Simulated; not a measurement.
# CrB4: the cost of one run

Computed with an electronic-structure code (DFT PBE, scalar-relativistic, plane waves, PAW, unless a step's input says otherwise).

### Step 1. The system as given

Symmetry: Cmmm, No. 65, orthorhombic system. Conventional cell: a = 3.838 Å, b = 4.998 Å, c = 5.260 Å, α = 90.00°, β = 90.00°, γ = 90.00°. Around Cr (site symmetry mmm) lie 8 B at 2.79 Å and 4 Cr at 3.15 Å. 

As a file:

```
Cr B
1.0
     1.91902   -2.49879    0.00000
     1.91902    2.49879    0.00000
     0.00000    0.00000    5.26033
Cr B
1 4
Direct
  0.50000 0.50000 0.00000
  0.43385 0.19072 0.50000
  0.56615 0.80928 0.50000
  0.19072 0.43385 0.50000
  0.80928 0.56615 0.50000
```

The cell is invented: random cell by space group and Wyckoff sites (Cmmm, No. 65). Its size is a rough estimate.

### Step 2. The guess as it stands, on a coarse mesh

input.yaml

```yaml
crystal:
  lattice:
    - [1.91901714, -2.49878843, 0.0]
    - [1.91901714, 2.49878843, 0.0]
    - [0.0, 0.0, 5.26033092]
  atoms:
    - { symbol: Cr, position: [0.5, 0.5, 0.0], spin: 3.0 }
    - { symbol: B, position: [0.43384929, 0.19072043, 0.5] }
    - { symbol: B, position: [0.56615071, 0.80927957, 0.5] }
    - { symbol: B, position: [0.19072043, 0.43384929, 0.5] }
    - { symbol: B, position: [0.80927957, 0.56615071, 0.5] }
basis:
  ecutwfc: 420
kpoints:
  mp_grid: { grid: [6, 6, 4] }
hamiltonian:
  xc: pbe
scf:
  occupations: { method: gaussian, width: 0.1 }
  lower_state_search: "off"
output:
  forces: true
  stress: true
  eigenvalues: true
  populations: true
magnetization:
  spin_polarized: true
```

Launch:

```console
$ dft run input.yaml --threads 1 --pin off --max-ram 2560MiB --backend cpu --events-out ev --progress --plain --runs-dir out
```

**Question.** How long does this run take on 1 thread of AMD EPYC 9R45 (Zen 5), shared host, and how much memory does it need?

About 3.7 s, with a peak of 0.41 GiB.
